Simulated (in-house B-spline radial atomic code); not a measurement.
# Ca¹⁷⁺: other nuclei and constants

Thought experiments on Ca¹⁷⁺: change the nuclear charge and the speed of light, one thing at a time, and follow the levels.

Method: Dirac-Hartree-Fock, average of configuration, Fermi nucleus, basis-set limit. Code: in-house B-spline radial atomic code version 1.

## Step 1: The atom as given

```
element       : calcium (Z = 20)
charge        : +17
electrons     : 3
configuration : [He] 2s1
Hamiltonian   : Dirac-Coulomb
nucleus       : Fermi, rms radius 3.478 fm
```

Outer shells as boxes (Hund's rule):

[He] 2s1
```
[He] core
2s [↑ ]
```

The boxes draw the filling by Hund's rule, which heavy ions in jj coupling don't follow; these runs average over all states of the configuration.

Input settings:

```ini
Z = 20
electrons = 3.0
configuration = [He] 2s1
hamiltonian = dirac
method = hf
spin_polarised = False
nucleus = fermi
rms_radius = 3.4776
mass_number = 40
atomic_mass = 39.96259085
speed_of_light = 137.035999084
```

The reference is known from an earlier run: -432.221219 hartree (electron-nucleus part -889.0344, recoil term 0.005933246) in all. Up to eight levels, counted from the top:

```csv
orbital,occupation,energy (eV),<r> (bohr)
1s1/2,2,-5030.90,0.07598
2s1/2,1,-1158.00,0.3178
```

## Step 2: Speed of light × 1.02

Changes to the settings of step 1:

```diff
@@ -10,2 +10,2 @@
 atomic_mass = 39.96259085
-speed_of_light = 137.035999084
+speed_of_light = 139.77671906568
```

From the run's result record (rounded, not every field):

```text
{
  "status": "converged",
  "iterations": 6,
  "energy [hartree]": {"total": -432.13014273, "kinetic": 436.634852796, "nuclear": -888.659915847, "coulomb": 32.6496104421, "exact_exchange": -12.7546901212},
  "orbitals [hartree, bohr; first row names the columns]": [
    ["name", "occ", "eps", "<r>"],
    ["1s1/2", 2.0, -184.84490954, 0.076002],
    ["2s1/2", 1.0, -42.545403327, 0.31791]
  ],
  "sum_r [bohr^k]": {"-1": 44.43305, "1": 0.46991, "2": 0.1334588},
  "energy_minus_base [hartree]": 0.0910764921
}
```

Run time: 0.07 s. Hardware: 1 thread, shared host.

energy_minus_base is the energy less that of the reference run.

## Step 3: Speed of light × 0.98

Changes to the settings of step 2:

```diff
@@ -10,2 +10,2 @@
 atomic_mass = 39.96259085
-speed_of_light = 139.77671906568
+speed_of_light = 134.29527910232
```

Results of the run:

```text
{
  "status": "converged",
  "iterations": 6,
  "energy [hartree]": {"total": -432.31801182, "kinetic": 437.206524821, "nuclear": -889.432511184, "coulomb": 32.6710142582, "exact_exchange": -12.7630397151},
  "orbitals [hartree, bohr; first row names the columns]": [
    ["name", "occ", "eps", "<r>"],
    ["1s1/2", 2.0, -184.92155155, 0.075959],
    ["2s1/2", 1.0, -42.56693417, 0.31772]
  ],
  "sum_r [bohr^k]": {"-1": 44.47168, "1": 0.4696392, "2": 0.1333164},
  "energy_minus_base [hartree]": -0.0967925985
}
```

It took 0.07 s on 1 thread, shared host.

## Step 4: Speed of light × 1.2

Changes to the settings of step 3:

```diff
@@ -10,2 +10,2 @@
 atomic_mass = 39.96259085
-speed_of_light = 134.29527910232
+speed_of_light = 164.44319890079998
```

Results of the run:

```text
{
  "status": "converged",
  "iterations": 6,
  "energy [hartree]": {"total": -431.506601938, "kinetic": 434.742177505, "nuclear": -886.100407664, "coulomb": 32.5786349705, "exact_exchange": -12.7270067492},
  "orbitals [hartree, bohr; first row names the columns]": [
    ["name", "occ", "eps", "<r>"],
    ["1s1/2", 2.0, -184.5905124, 0.076143],
    ["2s1/2", 1.0, -42.473948924, 0.31852]
  ],
  "sum_r [bohr^k]": {"-1": 44.30507, "1": 0.4708106, "2": 0.1339329},
  "energy_minus_base [hartree]": 0.714617284
}
```

Run time: 0.07 s. Hardware: 1 thread, shared host.

## Step 5: Speed of light × 100

Changes to the settings of step 4:

```diff
@@ -10,2 +10,2 @@
 atomic_mass = 39.96259085
-speed_of_light = 164.44319890079998
+speed_of_light = 13703.5999084
```

Results of the run:

```text
{
  "status": "converged",
  "iterations": 6,
  "energy [hartree]": {"total": -429.899917734, "kinetic": 429.898504335, "nuclear": -879.538747006, "coulomb": 32.3962048985, "exact_exchange": -12.6558799614},
  "orbitals [hartree, bohr; first row names the columns]": [
    ["name", "occ", "eps", "<r>"],
    ["1s1/2", 2.0, -183.93485629, 0.076511],
    ["2s1/2", 1.0, -42.289880213, 0.32012]
  ],
  "sum_r [bohr^k]": {"-1": 43.97698, "1": 0.4731452, "2": 0.1351658},
  "energy_minus_base [hartree]": 2.32130149
}
```

It took 0.08 s on 1 thread, shared host.

## Step 6: Nuclear charge +0.1

Changes to the settings of step 5:

```diff
@@ -1,2 +1,2 @@
-Z = 20
+Z = 20.1
 electrons = 3.0
@@ -10,2 +10,2 @@
 atomic_mass = 39.96259085
-speed_of_light = 13703.5999084
+speed_of_light = 137.035999084
```

Results of the run:

```text
{
  "status": "converged",
  "iterations": 6,
  "energy [hartree]": {"total": -436.678008491, "kinetic": 441.465900276, "nuclear": -898.149989449, "coulomb": 32.8311019794, "exact_exchange": -12.825021298},
  "orbitals [hartree, bohr; first row names the columns]": [
    ["name", "occ", "eps", "<r>"],
    ["1s1/2", 2.0, -186.82445308, 0.07559],
    ["2s1/2", 1.0, -43.023021657, 0.3161]
  ],
  "sum_r [bohr^k]": {"-1": 44.68413, "1": 0.4672844, "2": 0.1319653},
  "energy_minus_base [hartree]": -4.45678927
}
```

It took 0.05 s on 1 thread, shared host.

## Step 7: Nuclear charge +0.5

Changes to the settings of step 6:

```diff
@@ -1,2 +1,2 @@
-Z = 20.1
+Z = 20.5
 electrons = 3.0
```

Results of the run:

```text
{
  "status": "converged",
  "iterations": 6,
  "energy [hartree]": {"total": -454.737641513, "kinetic": 459.9296953, "nuclear": -935.093009468, "coulomb": 33.5159969971, "exact_exchange": -13.090324343},
  "orbitals [hartree, bohr; first row names the columns]": [
    ["name", "occ", "eps", "<r>"],
    ["1s1/2", 2.0, -194.69714556, 0.074065],
    ["2s1/2", 1.0, -44.91767774, 0.30943]
  ],
  "sum_r [bohr^k]": {"-1": 45.61435, "1": 0.4575618, "2": 0.126487},
  "energy_minus_base [hartree]": -22.5164223
}
```

Wall time 0.05 s (1 thread, shared host).

## Step 8: Results

All values are changes from the reference run; energy changes under 1e-05 eV count as noise.

| change | Δ total energy (eV) | Δ 1s1/2 level (eV) | Δ 2s1/2 level (eV) |
| --- | --- | --- | --- |
| speed of light × 1.02 | +2.478 | +1.011 | +0.284 |
| speed of light × 0.98 | -2.634 | -1.074 | -0.3019 |
| speed of light × 1.2 | +19.45 | +7.934 | +2.228 |
| speed of light × 100 | +63.17 | +25.77 | +7.237 |
| nuclear charge +0.1 | -121.3 | -52.86 | -12.71 |
| nuclear charge +0.5 | -612.7 | -267.1 | -64.27 |

What this shows: The largest shift, -612.7 eV, belongs to the run "nuclear charge +0.5". With the speed of light a hundred times larger relativity all but vanishes, so that run measures the relativistic lowering of the energy: 63.17 eV. Adding 0.1 to the nuclear charge changes the energy by -4.4568 hartree; 0.1 times the Hellmann-Feynman slope (electron-nucleus energy over Z) gives -4.4452 hartree to first order.
